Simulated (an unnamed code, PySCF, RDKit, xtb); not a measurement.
# Solving NaSiH2SF, step by step, part 2 of 2

Given the formula NaSiH2SF and nothing else, which arrangement of the atoms is the most stable in the gas at 400 K, and what are its properties?

xtb, the unnamed code and PySCF; isolated molecules. The steps go on from the part before.

### 11 The ranking

Energies in kcal/mol from c894a; G adds the thermal terms to the CCSD(T)/def2-TZVP energy. The columns left of the relaxed level are at the tight-binding geometries.

| label | SMILES | spin | GFN2-xTB | HF/STO-3G | r2SCAN-D4/def2-SVP | PBE0-D3(BJ)/pcseg-1 | HF/def2-TZVP | MP2/def2-TZVP | CCSD(T)/def2-TZVP | G | share at equilibrium | T1 |
| --- | --- | --- | --- | --- | --- | --- | --- | --- | --- | --- | --- | --- |
| c894a | [F]1[Na][S][SiH2]1 ‡ | singlet | 0.0 | 0.0 | 0.0 | 0.0 | 0.0 | 0.0 | 0.0 | 0.0 | 100.0 % | 0.011 |

‡ marks the bonded skeleton alone, with all bonds drawn single: no Lewis structure was assigned that passes a check against the bond lengths.

Lowest found: c894a, `[F]1[Na][S][SiH2]1` ‡, a singlet of point group Cs. Bond lengths: F1–Na2 2.210 Å, Na2–S3 2.619 Å, F1–Si4 1.722 Å, S3–Si4 2.047 Å, Si4–H5 1.492 Å, Si4–H6 1.492 Å. Angles: F1–Na2–S3 76.4°, Na2–F1–Si4 99.0°, Na2–S3–Si4 79.2°, F1–Si4–S3 105.4°, F1–Si4–H5 102.1°, F1–Si4–H6 102.1°, S3–Si4–H5 117.8°, S3–Si4–H6 117.8°, H5–Si4–H6 109.0°.

```xyz
6

F    -1.5942    1.1224    0.2901
Na   -3.0856    1.7276    1.8051
S    -0.8144    2.5495    2.8163
Si   -0.1725    1.7095    1.0634
H     0.6691    0.4801    1.1483
H     0.3979    2.6168    0.0250
```

‡ marks the bonded skeleton alone, with all bonds drawn single: no Lewis structure was assigned that passes a check against the bond lengths.

### 12 Density, orbitals and dipole (PBE0/def2-TZVPD)

Contents of input.yaml:

```yaml
crystal:
  periodic: [false, false, false]
  atoms:
    - {symbol: F, position_ang: [-1.594182, 1.122373, 0.290132]}
    - {symbol: Na, position_ang: [-3.085619, 1.727583, 1.805108]}
    - {symbol: S, position_ang: [-0.814368, 2.549545, 2.816281]}
    - {symbol: Si, position_ang: [-0.172454, 1.709535, 1.063399]}
    - {symbol: H, position_ang: [0.669080, 0.480115, 1.148294]}
    - {symbol: H, position_ang: [0.397927, 2.616815, 0.024974]}
basis:
  gaussian: {orbitals: def2-TZVPD}
hamiltonian: {xc: pbe0}
output: {forces: true, orbitals: {seedname: orbitals}}
```

On the command line:

```bash
$ dft run input.yaml --threads 1 --pin off --max-ram 2610MiB --events-out events.jsonl --progress --plain --runs-dir runs
```

The program printed (excerpt; [...] marks lines left out):

```text
Warning: RAYON_NUM_THREADS=1 ignored (pool sized by the plan → 1); use --threads N
Functional definition: PBE0
  name "PBE0"
[...]
1240 factors; their error is unknown
[...]
mean field -25872.18243465 eV, -950.7851676782 hartree, gradient 6.0e-6 eV, S^2 0.000000; 0 other end points of the search recorded, 0 dependent functions left out
[...]
reference -25872.18247905 eV, -950.7851693101 hartree; 26, 26 occupied and 156, 156 virtual orbitals, 1240 factors
Total energy: -25872.18247905 eV, -950.7851693101 hartree
Atom 0 at    -1.594182     1.122373     0.290132 Å, force     0.633966     0.187198     0.202991 eV/Å
Atom 1 at    -3.085619     1.727583     1.805108 Å, force     0.151775     0.043888     0.046143 eV/Å
Atom 2 at    -0.814368     2.549545     2.816281 Å, force     0.037013    -0.097452    -0.193943 eV/Å
Atom 3 at    -0.172454     1.709535     1.063399 Å, force    -0.721626    -0.146442    -0.103504 eV/Å
Atom 4 at     0.669080     0.480115     1.148294 Å, force    -0.060608     0.086578    -0.017956 eV/Å
Atom 5 at     0.397927     2.616815     0.024974 Å, force    -0.040522    -0.073770     0.066269 eV/Å
Dipole moment:    -1.392988    -0.302945    -0.237335 e Å
```

Wall time 11 s (1 thread of Arm Neoverse V1, shared host).

### 13 Frequencies after a tight-binding relaxation (GFN2-xTB)

Contents of start.xyz:

```xyz
6
c894a
F     -1.594182     1.122373     0.290132
Na    -3.085619     1.727583     1.805108
S     -0.814368     2.549545     2.816281
Si    -0.172454     1.709535     1.063399
H      0.669080     0.480115     1.148294
H      0.397927     2.616815     0.024974
```

On the command line:

```bash
$ xtb start.xyz --gfn 2 --ohess tight
```

The program printed (excerpt; [...] marks lines left out):

```text
* xtb version 6.7.1
[...]
          :  # basis functions                  30          :
[...]
          :  # electrons                        20          :
[...]
          :  Hamiltonian                  GFN2-xTB          :
[...]
          :  net charge                          0          :
          :  unpaired electrons                  0          :
[...]
   *** convergence criteria satisfied after 13 iterations ***
[...]
   *** GEOMETRY OPTIMIZATION CONVERGED AFTER 8 ITERATIONS ***
[...]
   *** convergence criteria satisfied after 3 iterations ***
[...]
         ::                     SUMMARY                     ::
         :::::::::::::::::::::::::::::::::::::::::::::::::::::
         :: total energy             -11.078152948853 Eh    ::
         :: gradient norm              0.000125099241 Eh/a0 ::
         :: HOMO-LUMO gap              1.581196005988 eV    ::
         ::.................................................::
         :: SCC energy               -11.123898115174 Eh    ::
         :: -> isotropic ES            0.093979723269 Eh    ::
         :: -> anisotropic ES         -0.002107888992 Eh    ::
         :: -> anisotropic XC         -0.000206966324 Eh    ::
         :: -> dispersion             -0.003587726594 Eh    ::
         :: repulsion energy           0.045745166320 Eh    ::
         :: add. restraining           0.000000000000 Eh    ::
         :: total charge              -0.000000000000 e     ::
         :::::::::::::::::::::::::::::::::::::::::::::::::::::
[...]
        10        2.0000           -0.3373022              -9.1785 (HOMO)
        11                         -0.2791941              -7.5973 (LUMO)
[...]
     #   Z          covCN         q      C6AA      α(0)
     1   9          1.290    -0.385    13.328     4.314
     2  11          2.009     0.675    68.496    26.783
     3  16          1.626    -0.622   169.598    21.926
     4  14          4.104     0.533    95.871    18.723
     5   1          0.921    -0.100     5.572     3.692
     6   1          0.921    -0.100     5.572     3.692
[...]
          | TOTAL ENERGY              -11.078152948853 Eh   |
          | TOTAL ENTHALPY            -11.050324503084 Eh   |
          | TOTAL FREE ENERGY         -11.089160544465 Eh   |
          | GRADIENT NORM               0.000125073836 Eh/α |
[...]
```

### 14 Electronic excitations (TD-PBE0/def2-SVPD)

An in-house driver calls PySCF's response routines at TD-PBE0/def2-SVPD; it has no typed input.

The program printed:

```text
coarse grid: 7200 points
cycle   1  E = -950.2127852898  dE =  6.814e-02  |g| = 5.423e-01  |ddm| = 2.591e+00
cycle   2  E = -950.1473666299  dE =  6.542e-02  |g| = 8.018e-01  |ddm| = 1.622e+00
cycle   3  E = -950.2811943182  dE = -1.338e-01  |g| = 4.493e-02  |ddm| = 8.426e-01
cycle   4  E = -950.2815640191  dE = -3.697e-04  |g| = 2.620e-02  |ddm| = 9.350e-02
cycle   5  E = -950.2817418284  dE = -1.778e-04  |g| = 5.520e-03  |ddm| = 3.971e-02
cycle   6  E = -950.2817528676  dE = -1.104e-05  |g| = 1.199e-03  |ddm| = 1.013e-02
cycle   7  E = -950.2817532975  dE = -4.299e-07  |g| = 1.443e-04  |ddm| = 2.103e-03
final grid: 57336 points
cycle   8  E = -950.3762660571  dE = -1.626e-05  |g| = 3.861e-03  |ddm| = 2.642e-02
cycle   9  E = -950.3762644068  dE =  1.650e-06  |g| = 4.504e-03  |ddm| = 1.083e-02
cycle  10  E = -950.3762696736  dE = -5.267e-06  |g| = 4.594e-04  |ddm| = 6.336e-03
cycle  11  E = -950.3762697210  dE = -4.738e-08  |g| = 1.212e-04  |ddm| = 6.076e-04
cycle  12  E = -950.3762697251  dE = -4.108e-09  |g| = 3.297e-05  |ddm| = 1.918e-04
cycle  13  E = -950.3762697253  dE = -1.978e-10  |g| = 1.739e-05  |ddm| = 5.555e-05
converged SCF energy = -950.3762697253

Static polarisability (au): isotropic 62.486, principal 56.106 59.475 71.878

Singlet excitations
state   eV       nm        f      main configurations
  1   3.6834    336.6   0.01160   H->L 0.99
  2   4.4157    280.8   0.10164   H-1->L 0.98
  3   4.9222    251.9   0.00303   H->L+1 0.90
  4   5.3117    233.4   0.03176   H->L+2 0.98
  5   5.5693    222.6   0.04968   H->L+3 0.89
  6   5.7283    216.4   0.05617   H-1->L+1 0.95
  7   5.8926    210.4   0.03612   H-1->L+2 0.98
  8   5.9732    207.6   0.00147   H->L+4 0.82

Triplet excitations (Tamm-Dancoff, eV): 3.6130 4.1020 4.7813
```

The roots found:

| excited state | energy (eV) | strength |
| --- | --- | --- |
| 1 | 3.683 | 0.0116 |
| 2 | 4.416 | 0.1016 |
| 3 | 4.922 | 0.0030 |
| 4 | 5.312 | 0.0318 |
| 5 | 5.569 | 0.0497 |
| 6 | 5.728 | 0.0562 |
| 7 | 5.893 | 0.0361 |
| 8 | 5.973 | 0.0015 |

### 15 NMR shieldings (GIAO PBE0/pcSseg-1)

An in-house driver calls PySCF's response routines at GIAO PBE0/pcSseg-1; it has no typed input.

The program printed:

```text
coarse grid: 7200 points
cycle   1  E = -950.5633214365  dE =  9.663e-02  |g| = 5.964e-01  |ddm| = 2.152e+00
cycle   2  E = -950.4981196198  dE =  6.520e-02  |g| = 8.663e-01  |ddm| = 1.441e+00
cycle   3  E = -950.6392570759  dE = -1.411e-01  |g| = 3.664e-02  |ddm| = 8.275e-01
cycle   4  E = -950.6394982262  dE = -2.412e-04  |g| = 2.546e-02  |ddm| = 6.771e-02
cycle   5  E = -950.6396344223  dE = -1.362e-04  |g| = 4.889e-03  |ddm| = 2.966e-02
cycle   6  E = -950.6396403876  dE = -5.965e-06  |g| = 2.101e-03  |ddm| = 9.666e-03
final grid: 57336 points
cycle   7  E = -950.6715706816  dE = -3.065e-05  |g| = 4.216e-03  |ddm| = 1.307e-02
cycle   8  E = -950.6715706490  dE =  3.254e-08  |g| = 4.369e-03  |ddm| = 5.965e-03
cycle   9  E = -950.6715733938  dE = -2.745e-06  |g| = 8.576e-04  |ddm| = 2.968e-03
cycle  10  E = -950.6715734930  dE = -9.926e-08  |g| = 1.558e-04  |ddm| = 5.725e-04
cycle  11  E = -950.6715734976  dE = -4.545e-09  |g| = 3.174e-05  |ddm| = 1.671e-04
cycle  12  E = -950.6715734978  dE = -2.324e-10  |g| = 1.235e-05  |ddm| = 5.465e-05
converged SCF energy = -950.6715734978

GIAO shielding tensors (ppm)
atom      isotropic    diamagn.    paramagn.     s11        s22        s33       span
  0 F      355.212     469.979    -114.766    287.548    304.168    473.921    186.374
  1 Na     569.377     627.455     -58.078    543.025    557.588    607.518     64.493
  2 S      770.288    1057.916    -287.628    561.402    800.708    948.755    387.353
  3 Si     320.990     875.205    -554.216    208.692    345.367    408.910    200.218
  4 H       25.369      28.702      -3.333     21.428     22.928     31.751     10.323
  5 H       25.369      27.570      -2.201     21.428     22.928     31.751     10.323
```

Isotropic shieldings (absolute, not shifts):

| atoms | shielding (ppm) |
| --- | --- |
| F1 | 355.2 |
| Na2 | 569.4 |
| S3 | 770.3 |
| Si4 | 321.0 |
| H5 | 25.37 |
| H6 | 25.37 |

### 16 The cation at the same geometry (PBE0/def2-TZVPD)

Contents of input.yaml:

```yaml
crystal:
  periodic: [false, false, false]
  atoms:
    - symbol: F
      position_ang: [-1.594182, 1.122373, 0.290132]
    - symbol: Na
      position_ang: [-3.085619, 1.727583, 1.805108]
    - symbol: S
      position_ang: [-0.814368, 2.549545, 2.816281]
    - symbol: Si
      position_ang: [-0.172454, 1.709535, 1.063399]
    - symbol: H
      position_ang: [0.669080, 0.480115, 1.148294]
    - symbol: H
      position_ang: [0.397927, 2.616815, 0.024974]
basis:
  gaussian:
    orbitals: def2-TZVPD
total_charge: 1
magnetization:
  spin_polarized: true
  initial_magnetization: 1
hamiltonian:
  xc: pbe0
```

On the command line:

```bash
$ dft run input.yaml --threads 1 --pin off --max-ram 2610MiB --events-out events.jsonl --progress --plain --runs-dir runs
```

The program printed:

```text
Warning: RAYON_NUM_THREADS=1 ignored (pool sized by the plan → 1); use --threads N
[... 2 set-up lines as earlier in the session ...]
  parameter a = 0.25
  parameter kappa = 0.804
  parameter beta = 0.06672455060314922
  exchange = (1 - a)*pbe_x(kappa = kappa, mu = beta*pi^2/3) + a*exact_x
  correlation = pbe_c(beta = beta)
1240 factors; their error is unknown
mean field evaluation 1: about -25855.7871 eV, gradient 5.2e1 eV
mean field evaluation 2: about -25806.8977 eV, gradient 1.2e2 eV
mean field evaluation 4: about -25863.7505 eV, gradient 6.7e0 eV
mean field evaluation 8: about -25863.9844 eV, gradient 1.5e-1 eV
mean field evaluation 16: about -25864.0508 eV, gradient 2.5e-4 eV
mean field evaluation 32: about -25863.9015 eV, gradient 1.0e0 eV
mean field -25864.05084434 eV, -950.4863372463 hartree, gradient 3.0e-6 eV, S^2 0.755864; 2 other end points of the search recorded, 0 dependent functions left out
reference -25864.05088586 eV, -950.4863387720 hartree; 26, 25 occupied and 156, 157 virtual orbitals, 1240 factors
Total energy: -25864.05088586 eV, -950.4863387720 hartree
```

Run time: 25 s. Hardware: 1 thread of Arm Neoverse V1, shared host; peak memory 0.55 GiB.

Difference from the parent: 8.13 eV.

### 17 The anion at the same geometry (PBE0/def2-TZVPD)

Contents of input.yaml:

```yaml
crystal:
  periodic: [false, false, false]
  atoms:
    - {symbol: F, position_ang: [-1.594182, 1.122373, 0.290132]}
    - {symbol: Na, position_ang: [-3.085619, 1.727583, 1.805108]}
    - {symbol: S, position_ang: [-0.814368, 2.549545, 2.816281]}
    - {symbol: Si, position_ang: [-0.172454, 1.709535, 1.063399]}
    - {symbol: H, position_ang: [0.669080, 0.480115, 1.148294]}
    - {symbol: H, position_ang: [0.397927, 2.616815, 0.024974]}
basis:
  gaussian: {orbitals: def2-TZVPD}
total_charge: -1
magnetization: {spin_polarized: true, initial_magnetization: 1}
hamiltonian: {xc: {name: PBE0}}
scf: {lower_state_search: "off"}
```

On the command line:

```bash
$ dft run input.yaml --threads 1 --pin off --max-ram 2610MiB --events-out events.jsonl --progress --plain --runs-dir runs
```

The program printed (excerpt; [...] marks lines left out):

```text
Warning: RAYON_NUM_THREADS=1 ignored (pool sized by the plan → 1); use --threads N
[... 2 set-up lines as earlier in the session ...]
[...]
1240 factors; their error is unknown
[...]
mean field -25872.77193926 eV, -950.8068315732 hartree, gradient 4.2e-6 eV, S^2 0.750062; 0 other end points of the search recorded, 0 dependent functions left out
reference -25872.77201252 eV, -950.8068342653 hartree; 27, 26 occupied and 155, 156 virtual orbitals, 1240 factors
Total energy: -25872.77201252 eV, -950.8068342653 hartree
Checks for a lower state left out: stability, starts, cluster_reference, orbital_swaps, neighbouring_geometries, increment
```

Run time: 11 s. Hardware: 1 thread of Arm Neoverse V1, shared host.

Parent less the species with the added electron: 0.59 eV.

### 18 The triplet at the same geometry (PBE0/def2-TZVPD)

Contents of input.yaml:

```yaml
crystal:
  periodic: [false, false, false]
  atoms:
    - symbol: F
      position_ang: [-1.594182, 1.122373, 0.290132]
    - symbol: Na
      position_ang: [-3.085619, 1.727583, 1.805108]
    - symbol: S
      position_ang: [-0.814368, 2.549545, 2.816281]
    - symbol: Si
      position_ang: [-0.172454, 1.709535, 1.063399]
    - symbol: H
      position_ang: [0.669080, 0.480115, 1.148294]
    - symbol: H
      position_ang: [0.397927, 2.616815, 0.024974]
basis:
  gaussian:
    orbitals: def2-TZVPD
magnetization:
  spin_polarized: true
  initial_magnetization: 2
hamiltonian:
  xc: {name: PBE0}
```

On the command line:

```bash
$ dft run input.yaml --threads 1 --pin off --max-ram 2610MiB --events-out events.jsonl --progress --plain --runs-dir runs
```

The program printed (excerpt; [...] marks lines left out):

```text
Warning: RAYON_NUM_THREADS=1 ignored (pool sized by the plan → 1); use --threads N
[... 7 set-up lines as earlier in the session ...]
1240 factors; their error is unknown
mean field evaluation 1: about -25864.3151 eV, gradient 2.7e1 eV
mean field evaluation 2: about -25857.7969 eV, gradient 5.4e1 eV
mean field evaluation 4: about -25867.9700 eV, gradient 2.8e0 eV
mean field evaluation 8: about -25868.0510 eV, gradient 1.1e-1 eV
mean field evaluation 16: about -25868.1190 eV, gradient 1.4e-3 eV
mean field evaluation 32: about -25868.0252 eV, gradient 1.0e0 eV
mean field -25868.11904434 eV, -950.6358408386 hartree, gradient 1.3e-5 eV, S^2 2.005480; 5 other end points of the search recorded, 0 dependent functions left out
reference -25868.11909352 eV, -950.6358426460 hartree; 27, 25 occupied and 155, 157 virtual orbitals, 1240 factors
Total energy: -25868.11909352 eV, -950.6358426460 hartree
```

It took 38 s on 1 thread of Arm Neoverse V1, shared host; peak memory 0.58 GiB.

It lies 4.06 eV above the singlet.

### 19 Stability of the closed-shell solution (PBE0/def2-SVP)

Contents of job.py:

```python
from pyscf import gto, dft

system = gto.M(
    atom='''
F     -1.594182     1.122373     0.290132
Na    -3.085619     1.727583     1.805108
S     -0.814368     2.549545     2.816281
Si    -0.172454     1.709535     1.063399
H      0.669080     0.480115     1.148294
H      0.397927     2.616815     0.024974
''',
    verbose=3,
    max_memory=1860,
    basis='def2-svp',
    charge=0,
)

mf = dft.RKS(system, xc='pbe0')
mf = mf.density_fit(auxbasis='def2-universal-jkfit')
mf.max_cycle = 100
mf.grids.level = 3
mf.kernel()
if not mf.converged:
    mf = mf.newton().run(mf.mo_coeff, mf.mo_occ)

e_final = mf.e_tot
print('E(%s) = %.9f' % ('PBE0', e_final))
mo_i, mo_e, stable_i, stable_e = mf.stability(internal=True, external=True, return_status=True)
print('stable: internal', stable_i, 'external', stable_e)
```

On the command line:

```bash
$ OMP_NUM_THREADS=1 python job.py
```

The program printed:

```text
converged SCF energy = -950.357289136106
E(PBE0) = -950.357289136
<class 'pyscf.df.df_jk.DFRKS'> wavefunction is stable in the internal stability analysis
<class 'pyscf.df.df_jk.DFRKS'> wavefunction is stable in the real -> complex stability analysis
<class 'pyscf.df.df_jk.DFRKS'> wavefunction is stable in the RHF/RKS -> UHF/UKS stability analysis
stable: internal True external True
```

### 20 Summary of results

This closing draws on all 2 parts.

| quantity | value |
| --- | --- |
| lowest structure found | [F]1[Na][S][SiH2]1 ‡, singlet, Cs |
| funnel | 26 starts, 17 minima at GFN2-xTB, 12 screening runs, 2 rescued, 3 relaxed, 1 ranked |
| harmonic wavenumbers, lowest and highest (PBE0-D3(BJ)/pcseg-1) | 105 and 2244 cm⁻¹ |
| rotational constants, same geometry | 0.143, 0.1289, 0.06945 cm⁻¹ |
| dipole moment (PBE0/def2-TZVPD) | 6.94 D |
| HOMO energy (PBE0/def2-TZVPD) | -6.02 eV |
| LUMO energy (PBE0/def2-TZVPD) | -1.41 eV |
| HOMO–LUMO gap (PBE0/def2-TZVPD) | 4.61 eV |
| lowest excitation (TD-PBE0/def2-SVPD) | 3.68 eV (f = 0.012) |
| strongest of the states computed, same level | 4.42 eV (f = 0.102) |
| lowest triplet excitation, same level, Tamm-Dancoff | 3.61 eV |
| vertical ionisation energy | 8.13 eV |
| vertical electron affinity | 0.59 eV |
| vertical triplet less singlet | +4.06 eV |

The lowest structure found is `[F]1[Na][S][SiH2]1` ‡. Only this structure reached the final ranking, so no rival was compared at the last level. Lowest found is not proven lowest: the search is finite, and each finalist counts with one conformer. Patterns outside the rules of the enumeration were met only by chance. Bonds to the alkali or alkaline-earth atom are largely ionic, and its place along soft bends is ill-defined.

‡ marks the bonded skeleton alone, with all bonds drawn single: no Lewis structure was assigned that passes a check against the bond lengths.
